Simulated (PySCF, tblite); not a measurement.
# C10H10Fe: changes of charge, part 2 of 2

tblite 0.8.0 and PySCF 2.14.0. Atoms count from 0.

## 9. Single point (C10H10Fe): PBE-D3(BJ)/ma-def2-SVP in dimethylsulfoxide

Geometry: PBE0-D3(BJ)/def2-SVP.

What the job is given:

```
{"job": {"kind": "sp", "xc": "PBE", "basis": "ma-def2-SVP", "d3": "d3bj", "grid": 2, "solvent": "dimethylsulfoxide"}, "charge": 0, "multiplicity": 1}
Fe     0.000321     0.001711     0.000374
C      1.211434    -0.000304     1.638148
C      0.376095     1.155187     1.635854
C     -0.980919     0.717968     1.634323
C     -0.984428    -0.707779     1.635260
C      0.370408    -1.151654     1.637345
C      1.212814     0.001082    -1.637397
C      0.374985     1.154611    -1.636754
C     -0.980939     0.714428    -1.636074
C     -0.981281    -0.711200    -1.635850
C      0.374426    -1.152037    -1.636375
H      2.300191    -0.003008     1.619510
H      0.715138     2.189793     1.615236
H     -1.860150     1.359983     1.611914
H     -1.866789    -1.345515     1.613711
H      0.704361    -2.187940     1.618152
H      2.301558     0.000811    -1.617774
H      0.711723     2.189982    -1.616711
H     -1.861608     1.354517    -1.614996
H     -1.862252    -1.350867    -1.614579
H      0.710647    -2.187569    -1.616088
```

Standard output:

```text
final grid: 179056 points
cycle   1  E = -1649.7279110873  dE = -3.309e-04  |g| = 2.935e-02  |ddm| = 1.727e+00
cycle   2  E = -1649.7262878449  dE =  1.623e-03  |g| = 1.087e-01  |ddm| = 4.254e-01
cycle   3  E = -1649.7267713732  dE = -4.835e-04  |g| = 9.626e-02  |ddm| = 4.552e-01
cycle   4  E = -1649.7281384257  dE = -1.367e-03  |g| = 2.807e-03  |ddm| = 2.581e-01
cycle   5  E = -1649.7281400057  dE = -1.580e-06  |g| = 1.065e-03  |ddm| = 1.524e-02
cycle   6  E = -1649.7281402028  dE = -1.971e-07  |g| = 1.995e-04  |ddm| = 4.983e-03
cycle   7  E = -1649.7281402075  dE = -4.660e-09  |g| = 8.732e-05  |ddm| = 6.881e-04
converged SCF energy = -1649.7281402075
```

Run time: 18 s. Hardware: 1 thread of Intel Xeon 6975P-C, shared host; peak memory 1.4 GiB.

## 10. Single point (C10H10Fe+ (doublet)): PBE-D3(BJ)/ma-def2-SVP in dimethylsulfoxide

Geometry: PBE0-D3(BJ)/def2-SVP.

What the job is given:

```
{"job": {"kind": "sp", "xc": "PBE", "basis": "ma-def2-SVP", "d3": "d3bj", "grid": 2, "solvent": "dimethylsulfoxide"}, "charge": 1, "multiplicity": 2}
Fe    -0.002085     0.003936    -0.000460
C      1.202683    -0.000421     1.761993
C      0.377742     1.153263     1.717496
C     -0.980490     0.724463     1.655781
C     -0.987033    -0.704961     1.658772
C      0.366789    -1.146090     1.722546
C      1.204666     0.002106    -1.761241
C      0.374618     1.152274    -1.719956
C     -0.981820     0.717790    -1.658545
C     -0.982312    -0.711674    -1.658558
C      0.373589    -1.147170    -1.720175
H      2.292828    -0.005696     1.774695
H      0.725042     2.186384     1.709415
H     -1.856501     1.371453     1.621180
H     -1.868898    -1.344053     1.625808
H      0.704226    -2.182512     1.717501
H      2.294825     0.001558    -1.772900
H      0.717398     2.186924    -1.713183
H     -1.860585     1.361140    -1.625961
H     -1.861540    -1.354379    -1.625515
H      0.715525    -2.182106    -1.712662
```

Standard output:

```text
final grid: 179056 points
cycle   1  E = -1649.5460664614  dE =  8.764e-04  |g| = 6.648e-02  |ddm| = 1.589e+00
cycle   2  E = -1649.4470352677  dE =  9.903e-02  |g| = 5.706e-01  |ddm| = 1.046e+00
cycle   3  E = -1649.5474395369  dE = -1.004e-01  |g| = 1.957e-02  |ddm| = 8.633e-01
cycle   4  E = -1649.5476170255  dE = -1.775e-04  |g| = 1.486e-03  |ddm| = 7.267e-02
cycle   5  E = -1649.5476178004  dE = -7.749e-07  |g| = 8.836e-04  |ddm| = 7.547e-03
cycle   6  E = -1649.5476181707  dE = -3.703e-07  |g| = 2.936e-04  |ddm| = 3.976e-03
cycle   7  E = -1649.5476182129  dE = -4.219e-08  |g| = 7.814e-05  |ddm| = 9.941e-04
cycle   8  E = -1649.5476182154  dE = -2.474e-09  |g| = 8.738e-06  |ddm| = 2.349e-04
converged SCF energy = -1649.5476182154
```

Run time: 28 s. Hardware: 1 thread of Intel Xeon 6975P-C, shared host; peak memory 1.4 GiB.

## 11. Single point (C₁₀H₁₀Fe): PBE-D3(BJ)/ma-def2-SVP in tetrahydrofuran

Geometry: PBE0-D3(BJ)/def2-SVP.

What the job is given:

```
{"job": {"kind": "sp", "xc": "PBE", "basis": "ma-def2-SVP", "d3": "d3bj", "grid": 2, "solvent": "tetrahydrofuran"}, "charge": 0, "multiplicity": 1}
Fe     0.000321     0.001711     0.000374
C      1.211434    -0.000304     1.638148
C      0.376095     1.155187     1.635854
C     -0.980919     0.717968     1.634323
C     -0.984428    -0.707779     1.635260
C      0.370408    -1.151654     1.637345
C      1.212814     0.001082    -1.637397
C      0.374985     1.154611    -1.636754
C     -0.980939     0.714428    -1.636074
C     -0.981281    -0.711200    -1.635850
C      0.374426    -1.152037    -1.636375
H      2.300191    -0.003008     1.619510
H      0.715138     2.189793     1.615236
H     -1.860150     1.359983     1.611914
H     -1.866789    -1.345515     1.613711
H      0.704361    -2.187940     1.618152
H      2.301558     0.000811    -1.617774
H      0.711723     2.189982    -1.616711
H     -1.861608     1.354517    -1.614996
H     -1.862252    -1.350867    -1.614579
H      0.710647    -2.187569    -1.616088
```

Standard output:

```text
final grid: 179056 points
cycle   1  E = -1649.7268811572  dE = -2.006e-04  |g| = 2.519e-02  |ddm| = 1.413e+00
cycle   2  E = -1649.7253641854  dE =  1.517e-03  |g| = 1.049e-01  |ddm| = 3.664e-01
cycle   3  E = -1649.7261924359  dE = -8.283e-04  |g| = 7.554e-02  |ddm| = 4.030e-01
cycle   4  E = -1649.7270465427  dE = -8.541e-04  |g| = 2.342e-03  |ddm| = 2.145e-01
cycle   5  E = -1649.7270476667  dE = -1.124e-06  |g| = 9.261e-04  |ddm| = 1.324e-02
cycle   6  E = -1649.7270478166  dE = -1.499e-07  |g| = 1.646e-04  |ddm| = 4.000e-03
cycle   7  E = -1649.7270478198  dE = -3.237e-09  |g| = 8.131e-05  |ddm| = 5.760e-04
converged SCF energy = -1649.7270478198
```

It took 18 s on 1 thread of Intel Xeon 6975P-C, shared host; peak memory 1.4 GiB.

## 12. Single point (C₁₀H₁₀Fe+ (doublet)): PBE-D3(BJ)/ma-def2-SVP in tetrahydrofuran

Geometry: PBE0-D3(BJ)/def2-SVP.

What the job is given:

```
{"job": {"kind": "sp", "xc": "PBE", "basis": "ma-def2-SVP", "d3": "d3bj", "grid": 2, "solvent": "tetrahydrofuran"}, "charge": 1, "multiplicity": 2}
Fe    -0.002085     0.003936    -0.000460
C      1.202683    -0.000421     1.761993
C      0.377742     1.153263     1.717496
C     -0.980490     0.724463     1.655781
C     -0.987033    -0.704961     1.658772
C      0.366789    -1.146090     1.722546
C      1.204666     0.002106    -1.761241
C      0.374618     1.152274    -1.719956
C     -0.981820     0.717790    -1.658545
C     -0.982312    -0.711674    -1.658558
C      0.373589    -1.147170    -1.720175
H      2.292828    -0.005696     1.774695
H      0.725042     2.186384     1.709415
H     -1.856501     1.371453     1.621180
H     -1.868898    -1.344053     1.625808
H      0.704226    -2.182512     1.717501
H      2.294825     0.001558    -1.772900
H      0.717398     2.186924    -1.713183
H     -1.860585     1.361140    -1.625961
H     -1.861540    -1.354379    -1.625515
H      0.715525    -2.182106    -1.712662
```

Standard output:

```text
final grid: 179056 points
cycle   1  E = -1649.5375457701  dE =  6.567e-04  |g| = 5.587e-02  |ddm| = 1.332e+00
cycle   2  E = -1649.4674059638  dE =  7.014e-02  |g| = 4.802e-01  |ddm| = 8.792e-01
cycle   3  E = -1649.5385158252  dE = -7.111e-02  |g| = 1.643e-02  |ddm| = 7.480e-01
cycle   4  E = -1649.5386447013  dE = -1.289e-04  |g| = 1.177e-03  |ddm| = 6.350e-02
cycle   5  E = -1649.5386451177  dE = -4.164e-07  |g| = 7.902e-04  |ddm| = 6.105e-03
cycle   6  E = -1649.5386454193  dE = -3.016e-07  |g| = 2.482e-04  |ddm| = 3.167e-03
cycle   7  E = -1649.5386454493  dE = -3.001e-08  |g| = 6.898e-05  |ddm| = 8.697e-04
cycle   8  E = -1649.5386454512  dE = -1.894e-09  |g| = 7.212e-06  |ddm| = 2.185e-04
converged SCF energy = -1649.5386454512
```

Run time: 30 s. Hardware: 1 thread of Intel Xeon 6975P-C, shared host; peak memory 1.4 GiB.

## 13. Single point (C₁₀H₁₀Fe): PBE-D3(BJ)/ma-def2-SVP in water

Geometry: PBE0-D3(BJ)/def2-SVP.

What the job is given:

```
{"job": {"kind": "sp", "xc": "PBE", "basis": "ma-def2-SVP", "d3": "d3bj", "grid": 2, "solvent": "water"}, "charge": 0, "multiplicity": 1}
Fe     0.000321     0.001711     0.000374
C      1.211434    -0.000304     1.638148
C      0.376095     1.155187     1.635854
C     -0.980919     0.717968     1.634323
C     -0.984428    -0.707779     1.635260
C      0.370408    -1.151654     1.637345
C      1.212814     0.001082    -1.637397
C      0.374985     1.154611    -1.636754
C     -0.980939     0.714428    -1.636074
C     -0.981281    -0.711200    -1.635850
C      0.374426    -1.152037    -1.636375
H      2.300191    -0.003008     1.619510
H      0.715138     2.189793     1.615236
H     -1.860150     1.359983     1.611914
H     -1.866789    -1.345515     1.613711
H      0.704361    -2.187940     1.618152
H      2.301558     0.000811    -1.617774
H      0.711723     2.189982    -1.616711
H     -1.861608     1.354517    -1.614996
H     -1.862252    -1.350867    -1.614579
H      0.710647    -2.187569    -1.616088
```

Standard output:

```text
final grid: 179056 points
cycle   1  E = -1649.7279977950  dE = -3.435e-04  |g| = 2.967e-02  |ddm| = 1.753e+00
cycle   2  E = -1649.7263751923  dE =  1.623e-03  |g| = 1.087e-01  |ddm| = 4.302e-01
cycle   3  E = -1649.7268138534  dE = -4.387e-04  |g| = 9.805e-02  |ddm| = 4.589e-01
cycle   4  E = -1649.7282304540  dE = -1.417e-03  |g| = 2.844e-03  |ddm| = 2.617e-01
cycle   5  E = -1649.7282320715  dE = -1.618e-06  |g| = 1.076e-03  |ddm| = 1.539e-02
cycle   6  E = -1649.7282322725  dE = -2.010e-07  |g| = 2.030e-04  |ddm| = 5.088e-03
cycle   7  E = -1649.7282322774  dE = -4.831e-09  |g| = 8.781e-05  |ddm| = 6.986e-04
converged SCF energy = -1649.7282322774
```

It took 18 s on 1 thread of Intel Xeon 6975P-C, shared host; peak memory 1.4 GiB.

## 14. Single point (C10H10Fe+ (doublet)): PBE-D3(BJ)/ma-def2-SVP in water

Geometry: PBE0-D3(BJ)/def2-SVP.

What the job is given:

```
{"job": {"kind": "sp", "xc": "PBE", "basis": "ma-def2-SVP", "d3": "d3bj", "grid": 2, "solvent": "water"}, "charge": 1, "multiplicity": 2}
Fe    -0.002085     0.003936    -0.000460
C      1.202683    -0.000421     1.761993
C      0.377742     1.153263     1.717496
C     -0.980490     0.724463     1.655781
C     -0.987033    -0.704961     1.658772
C      0.366789    -1.146090     1.722546
C      1.204666     0.002106    -1.761241
C      0.374618     1.152274    -1.719956
C     -0.981820     0.717790    -1.658545
C     -0.982312    -0.711674    -1.658558
C      0.373589    -1.147170    -1.720175
H      2.292828    -0.005696     1.774695
H      0.725042     2.186384     1.709415
H     -1.856501     1.371453     1.621180
H     -1.868898    -1.344053     1.625808
H      0.704226    -2.182512     1.717501
H      2.294825     0.001558    -1.772900
H      0.717398     2.186924    -1.713183
H     -1.860585     1.361140    -1.625961
H     -1.861540    -1.354379    -1.625515
H      0.715525    -2.182106    -1.712662
```

Standard output:

```text
final grid: 179056 points
cycle   1  E = -1649.5467108365  dE =  8.938e-04  |g| = 6.733e-02  |ddm| = 1.610e+00
cycle   2  E = -1649.4451702505  dE =  1.015e-01  |g| = 5.778e-01  |ddm| = 1.060e+00
cycle   3  E = -1649.5481190568  dE = -1.029e-01  |g| = 1.982e-02  |ddm| = 8.722e-01
cycle   4  E = -1649.5483006350  dE = -1.816e-04  |g| = 1.517e-03  |ddm| = 7.338e-02
cycle   5  E = -1649.5483014531  dE = -8.182e-07  |g| = 8.908e-04  |ddm| = 7.677e-03
cycle   6  E = -1649.5483018292  dE = -3.761e-07  |g| = 2.959e-04  |ddm| = 4.052e-03
cycle   7  E = -1649.5483018721  dE = -4.286e-08  |g| = 7.880e-05  |ddm| = 9.998e-04
cycle   8  E = -1649.5483018746  dE = -2.509e-09  |g| = 8.928e-06  |ddm| = 2.365e-04
converged SCF energy = -1649.5483018746
```

Wall time 35 s (1 thread of Intel Xeon 6975P-C, shared host); peak memory 1.4 GiB.

## 15. Changes of charge: PBE-D3(BJ)/ma-def2-SVP

This step combines the energies above: geometries from PBE0-D3(BJ)/def2-SVP, zero-point and thermal terms from GFN2-xTB.

What the job is given:

```
{"job": {"kind": "rx", "dirs": [1], "deep": 6, "no_vertical": 1, "level": {"xc": "PBE", "basis": "ma-def2-SVP", "d3": "d3bj", "solvents": ["dimethylsulfoxide", "tetrahydrofuran", "water"]}}, "charge": 0, "multiplicity": 1}
Fe     0.000321     0.001711     0.000374
C      1.211434    -0.000304     1.638148
C      0.376095     1.155187     1.635854
C     -0.980919     0.717968     1.634323
C     -0.984428    -0.707779     1.635260
C      0.370408    -1.151654     1.637345
C      1.212814     0.001082    -1.637397
C      0.374985     1.154611    -1.636754
C     -0.980939     0.714428    -1.636074
C     -0.981281    -0.711200    -1.635850
C      0.374426    -1.152037    -1.636375
H      2.300191    -0.003008     1.619510
H      0.715138     2.189793     1.615236
H     -1.860150     1.359983     1.611914
H     -1.866789    -1.345515     1.613711
H      0.704361    -2.187940     1.618152
H      2.301558     0.000811    -1.617774
H      0.711723     2.189982    -1.616711
H     -1.861608     1.354517    -1.614996
H     -1.862252    -1.350867    -1.614579
H      0.710647    -2.187569    -1.616088
```

Output (the driver's rows laid out field by field):

```text
ionisation and electron attachment, PBE-D3(BJ)/ma-def2-SVP // PBE0-D3(BJ)/def2-SVP

row 1
  change                  oxidation
  charge                  1
  multiplicity            2
  formula                 C10H10Fe
  kept                    yes
  pieces                  1
  point_group             D5h
  adiabatic_electronic_ev 6.8354
  adiabatic_ev            6.8179
  free_energy_ev          6.7776
  s2                      0.766
  bonds_moved             0 1 2.037 2.135; 0 6 2.038 2.135; 0 5 2.036 2.104; 0 10 2.037 2.103
  spin_on                 0 Fe 1.116
  charge_moved            0 Fe 0.236
  vertical_back_ev        6.6874
  relaxation_parent_ev    0.1481
  solution                solvent dimethylsulfoxide, absolute_potential_v 4.8544, solvation_parent_kj -14.59, solvation_ion_kj -200.15; solvent tetrahydrofuran, absolute_potential_v 5.0689, solvation_parent_kj -11.73, solvation_ion_kj -176.59; solvent water, absolute_potential_v 4.8383, solvation_parent_kj -14.84, solvation_ion_kj -201.95
```

It took 15 min on 1 thread of Intel Xeon 6975P-C, shared host; peak memory 1.4 GiB.

## 16. Outcome

The summary covers parts 1 to 2.

| quantity | value |
| --- | --- |
| strongest single infrared mode (GFN2-xTB) | 3119 cm⁻¹, 133 km/mol |
| zero-point energy (GFN2-xTB) | 100.5 kcal/mol |
| surface potential, least and greatest | -0.69 V and 0.80 V |

**Reading.** No mode is imaginary among the 57: a minimum at this level. Unscaled tight-binding wavenumbers are off by several per cent, some by more. Its intensities can rank the bands wrongly.
